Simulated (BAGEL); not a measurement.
# [Be4O4]+ ((BeO)4 cube): levels of theory compared

Wanted: a comparison of 4 runs (UHF/3-21G, ROHF/def2-SVP, UHF/def2-SVP, ROHF/6-31G*) of [Be4O4]+ ((BeO)4 cube). 

The calculation is run with BAGEL 1.2.2.

## 1. The molecule

[Be4O4]+ has 8 atoms, charge +1, and is taken as a doublet. The shape comes from GFN2-xTB, which is rough for such elements, and wasn't checked as a minimum. That shape belongs to the parent species and isn't relaxed for this state.

Bond lengths: Be1–O2 1.608 Å, O2–Be3 1.608 Å, Be1–O4 1.607 Å, Be3–O4 1.606 Å, O4–Be5 1.608 Å, Be1–O6 1.607 Å, Be5–O6 1.607 Å, O2–Be7 1.607 Å, O6–Be7 1.607 Å, Be3–O8 1.608 Å, Be5–O8 1.607 Å, Be7–O8 1.607 Å. Some angles: Be1–O2–Be3 78.6°, Be1–O2–Be7 78.6°, Be3–O2–Be7 78.6°, O2–Be1–O4 100.3°, O2–Be1–O6 100.3°, O4–Be1–O6 100.3°, O2–Be3–O4 100.3°, O2–Be3–O8 100.3°, O4–Be3–O8 100.4°, Be1–O4–Be3 78.7°.

## 2. The energy at UHF/3-21G (density fitting with qzvpp-jkfit) (run 1)

Contents of job.json:

```json
{ "bagel": [

{
  "title": "molecule",
  "basis": "3-21g",
  "df_basis": "qzvpp-jkfit",
  "angstrom": true,
  "geometry": [
    { "atom": "Be", "xyz": [      -0.141170,      -0.897850,       0.854150 ] },
    { "atom": "O", "xyz": [       1.343440,      -0.623980,       0.301510 ] },
    { "atom": "Be", "xyz": [       0.774400,       0.873470,       0.438920 ] },
    { "atom": "O", "xyz": [      -0.574500,       0.594270,       1.265430 ] },
    { "atom": "Be", "xyz": [      -1.108260,       0.514820,      -0.249350 ] },
    { "atom": "O", "xyz": [      -0.939150,      -1.058380,      -0.531820 ] },
    { "atom": "Be", "xyz": [       0.474500,      -0.490100,      -1.043180 ] },
    { "atom": "O", "xyz": [       0.170730,       1.087750,      -1.035650 ] }
  ]
},

{ "title": "uhf", "charge": 1, "nopen": 1 },

{ "title": "print", "file": "orbitals.molden", "orbitals": true }

]}
```

Launch:

```bash
$ BAGEL_NUM_THREADS=1 BAGEL job.json > job.out
```

Standard output:

```text
* using 1 threads per process

  ===============================================================
  ===============================================================

  *** Geometry ***

  { "atom" : "Be", "xyz" : [     -0.266773,     -1.696691,      1.614110 ] },
  { "atom" : "O", "xyz" : [      2.538734,     -1.179151,      0.569771 ] },
  { "atom" : "Be", "xyz" : [      1.463404,      1.650619,      0.829439 ] },
  { "atom" : "O", "xyz" : [     -1.085648,      1.123008,      2.391316 ] },
  { "atom" : "Be", "xyz" : [     -2.094308,      0.972869,     -0.471203 ] },
  { "atom" : "O", "xyz" : [     -1.774736,     -2.000048,     -1.004994 ] },
  { "atom" : "Be", "xyz" : [      0.896675,     -0.926155,     -1.971324 ] },
  { "atom" : "O", "xyz" : [      0.322633,      2.055550,     -1.957095 ] },

  Number of auxiliary basis functions:      512

  Since a DF basis is specified, we compute 2- and 3-index integrals:
    o Being stored without compression. Storage requirement is 0.021 GB

  Number of basis functions:       72
  Number of electrons      :       48

    * METHOD: MOLECULE                             0.19

  *** Open-shell HF ***

  === Nuclear Repulsion ===
   258.2532544775

      * DIIS with orbital gradients will be used.

  === UHF iteration (3-21g) ===
      0       -355.83792364          0.06067136           0.10
      1       -356.06058911          0.03739031           0.10
      2       -356.11505890          0.02353576           0.10
      3       -356.15313186          0.00242018           0.10
      4       -356.15656822          0.00219529           0.10
      5       -356.15859064          0.00149482           0.11
      6       -356.16228093          0.00088490           0.10
      7       -356.16325031          0.00054233           0.10
      8       -356.16377079          0.00036183           0.10
      9       -356.16405332          0.00024354           0.10
[... 23 lines of this table left out ...]
     33       -356.16464285          0.00000003           0.10
     34       -356.16464285          0.00000002           0.10
     35       -356.16464285          0.00000001           0.10
     36       -356.16464285          0.00000001           0.11
    * SCF iteration converged.

    * S^2 (UHF) is 0.7586

    * Permanent dipole moment:
           (   -1.467744,     0.681300,    -0.332812) a.u.

    * METHOD: UHF                                  3.93

    * METHOD: PRINT                                0.01

  ===============================================================
```

It took 4.5 s on 1 thread of Arm Neoverse V2, shared host; peak memory 0.1 GiB.

## 3. The energy at ROHF/def2-SVP (density fitting with qzvpp-jkfit) (run 2)

Contents of calc.json:

```json
{ "bagel" : [

{
  "title" : "molecule",
  "basis" : "svp",
  "df_basis" : "qzvpp-jkfit",
  "angstrom" : "true",
  "geometry" : [
    { "atom" : "Be", "xyz" : [      -0.141170,      -0.897850,       0.854150 ] },
    { "atom" : "O", "xyz" : [       1.343440,      -0.623980,       0.301510 ] },
    { "atom" : "Be", "xyz" : [       0.774400,       0.873470,       0.438920 ] },
    { "atom" : "O", "xyz" : [      -0.574500,       0.594270,       1.265430 ] },
    { "atom" : "Be", "xyz" : [      -1.108260,       0.514820,      -0.249350 ] },
    { "atom" : "O", "xyz" : [      -0.939150,      -1.058380,      -0.531820 ] },
    { "atom" : "Be", "xyz" : [       0.474500,      -0.490100,      -1.043180 ] },
    { "atom" : "O", "xyz" : [       0.170730,       1.087750,      -1.035650 ] }
  ]
},

{ "title" : "rohf", "charge" : 1, "nopen" : 1 },

{ "title" : "print", "file" : "orbitals.molden", "orbitals" : "true" }

]}
```

Launch:

```bash
$ BAGEL_NUM_THREADS=1 BAGEL calc.json > calc.out
```

Standard output:

```text
* using 1 threads per process

  ===============================================================
  ===============================================================

  *** Geometry ***

  { "atom" : "Be", "xyz" : [     -0.266773,     -1.696691,      1.614110 ] },
  { "atom" : "O", "xyz" : [      2.538734,     -1.179151,      0.569771 ] },
  { "atom" : "Be", "xyz" : [      1.463404,      1.650619,      0.829439 ] },
  { "atom" : "O", "xyz" : [     -1.085648,      1.123008,      2.391316 ] },
  { "atom" : "Be", "xyz" : [     -2.094308,      0.972869,     -0.471203 ] },
  { "atom" : "O", "xyz" : [     -1.774736,     -2.000048,     -1.004994 ] },
  { "atom" : "Be", "xyz" : [      0.896675,     -0.926155,     -1.971324 ] },
  { "atom" : "O", "xyz" : [      0.322633,      2.055550,     -1.957095 ] },

  Number of auxiliary basis functions:      512

  Since a DF basis is specified, we compute 2- and 3-index integrals:
    o Being stored without compression. Storage requirement is 0.035 GB

  Number of basis functions:       92
  Number of electrons      :       48

    * METHOD: MOLECULE                             0.24

  *** Open-shell HF ***

  === Nuclear Repulsion ===
   258.2532544775

      * DIIS with orbital gradients will be used.

  === ROHF iteration (svp) ===
      0       -357.25108684          0.04888843           0.15
      1       -357.51364891          0.03136692           0.15
      2       -357.58371124          0.02013041           0.15
      3       -357.64414127          0.00236013           0.19
      4       -357.64907732          0.00258839           0.14
      5       -357.65272556          0.00202063           0.14
      6       -357.65917925          0.00134402           0.14
      7       -357.66193589          0.00085682           0.14
      8       -357.66281986          0.00029764           0.14
      9       -357.66291852          0.00027883           0.14
[... 21 lines of this table left out ...]
     31       -357.66342694          0.00000005           0.14
     32       -357.66342694          0.00000003           0.15
     33       -357.66342694          0.00000002           0.14
     34       -357.66342693          0.00000001           0.14
    * SCF iteration converged.

    * S^2 (ROHF) is 0.7500

    * Permanent dipole moment:
           (   -1.496278,     0.694528,    -0.339200) a.u.

    * METHOD: ROHF                                 5.16

    * METHOD: PRINT                                0.02

  ===============================================================
```

Wall time 5.7 s (1 thread of Arm Neoverse V2, shared host); peak memory 0.12 GiB.

Run 3 isn't shown in full; the table further down has it.

## 4. The energy at ROHF/6-31G(d) (density fitting with qzvpp-jkfit, spherical functions) (run 4)

Contents of hf.json:

```json
{ "bagel": [

{
  "title": "molecule",
  "basis": "6-31gs.json",
  "df_basis": "qzvpp-jkfit",
  "angstrom": true,
  "geometry": [
    { "atom": "Be", "xyz": [   -0.141170,   -0.897850,    0.854150 ] },
    { "atom": "O", "xyz": [    1.343440,   -0.623980,    0.301510 ] },
    { "atom": "Be", "xyz": [    0.774400,    0.873470,    0.438920 ] },
    { "atom": "O", "xyz": [   -0.574500,    0.594270,    1.265430 ] },
    { "atom": "Be", "xyz": [   -1.108260,    0.514820,   -0.249350 ] },
    { "atom": "O", "xyz": [   -0.939150,   -1.058380,   -0.531820 ] },
    { "atom": "Be", "xyz": [    0.474500,   -0.490100,   -1.043180 ] },
    { "atom": "O", "xyz": [    0.170730,    1.087750,   -1.035650 ] }
  ]
},
{ "title": "rohf", "charge": 1, "nopen": 1 },
{ "title": "print", "file": "orbitals.molden", "orbitals": true }

]}
```

The basis set 6-31G* is read from a file made from the Basis Set Exchange's data (not shown).

Launch:

```bash
$ BAGEL_NUM_THREADS=1 BAGEL hf.json > hf.out
```

Standard output:

```text
* using 1 threads per process

  ===============================================================
  ===============================================================

  *** Geometry ***

  { "atom" : "Be", "xyz" : [     -0.266773,     -1.696691,      1.614110 ] },
  { "atom" : "O", "xyz" : [      2.538734,     -1.179151,      0.569771 ] },
  { "atom" : "Be", "xyz" : [      1.463404,      1.650619,      0.829439 ] },
  { "atom" : "O", "xyz" : [     -1.085648,      1.123008,      2.391316 ] },
  { "atom" : "Be", "xyz" : [     -2.094308,      0.972869,     -0.471203 ] },
  { "atom" : "O", "xyz" : [     -1.774736,     -2.000048,     -1.004994 ] },
  { "atom" : "Be", "xyz" : [      0.896675,     -0.926155,     -1.971324 ] },
  { "atom" : "O", "xyz" : [      0.322633,      2.055550,     -1.957095 ] },

  Number of auxiliary basis functions:      512

  Since a DF basis is specified, we compute 2- and 3-index integrals:
    o Being stored without compression. Storage requirement is 0.051 GB

  Number of basis functions:      112
  Number of electrons      :       48

    * METHOD: MOLECULE                             0.30

  *** Open-shell HF ***

  === Nuclear Repulsion ===
   258.2532544775

      * DIIS with orbital gradients will be used.

  === ROHF iteration (6-31gs.json) ===
      0       -357.61183608          0.04639338           0.18
      1       -357.89049927          0.03022543           0.18
      2       -357.96736917          0.01936730           0.18
      3       -358.02859823          0.00207848           0.19
      4       -358.03307385          0.00239207           0.18
      5       -358.03657415          0.00192866           0.18
      6       -358.04227205          0.00178081           0.18
      7       -358.04642653          0.00106816           0.18
      8       -358.04829708          0.00074837           0.18
      9       -358.04922221          0.00088906           0.18
[... 32 lines of this table left out ...]
     42       -358.04994546          0.00000002           0.18
     43       -358.04994546          0.00000001           0.18
     44       -358.04994546          0.00000001           0.18
     45       -358.04994546          0.00000001           0.20
    * SCF iteration converged.

    * S^2 (ROHF) is 0.7500

    * Permanent dipole moment:
           (   -1.390847,     0.645523,    -0.315413) a.u.

    * METHOD: ROHF                                 8.45

    * METHOD: PRINT                                0.02

  ===============================================================
```

Wall time 9.3 s (1 thread of Arm Neoverse V2, shared host); peak memory 0.15 GiB.

## 5. The series

```
run                                                                level  energy (Eh)   ⟨S²⟩  wall time
  1                         UHF/3-21G (density fitting with qzvpp-jkfit)  -356.164643  0.759      4.5 s
  2                     ROHF/def2-SVP (density fitting with qzvpp-jkfit)  -357.663427  0.750      5.7 s
  3                      UHF/def2-SVP (density fitting with qzvpp-jkfit)  -357.668585  0.761      8.7 s
  4  ROHF/6-31G* (density fitting with qzvpp-jkfit, spherical functions)  -358.049945  0.750      9.3 s
```

## 6. Outcome

| quantity | value |
| --- | --- |
| run 4: total energy | -358.04995 Eh |
| run 4: ⟨S²⟩ | 0.750 |

Over the runs the total energy spans 51.302 eV. All runs together took 28 s, the longest 9.3 s.
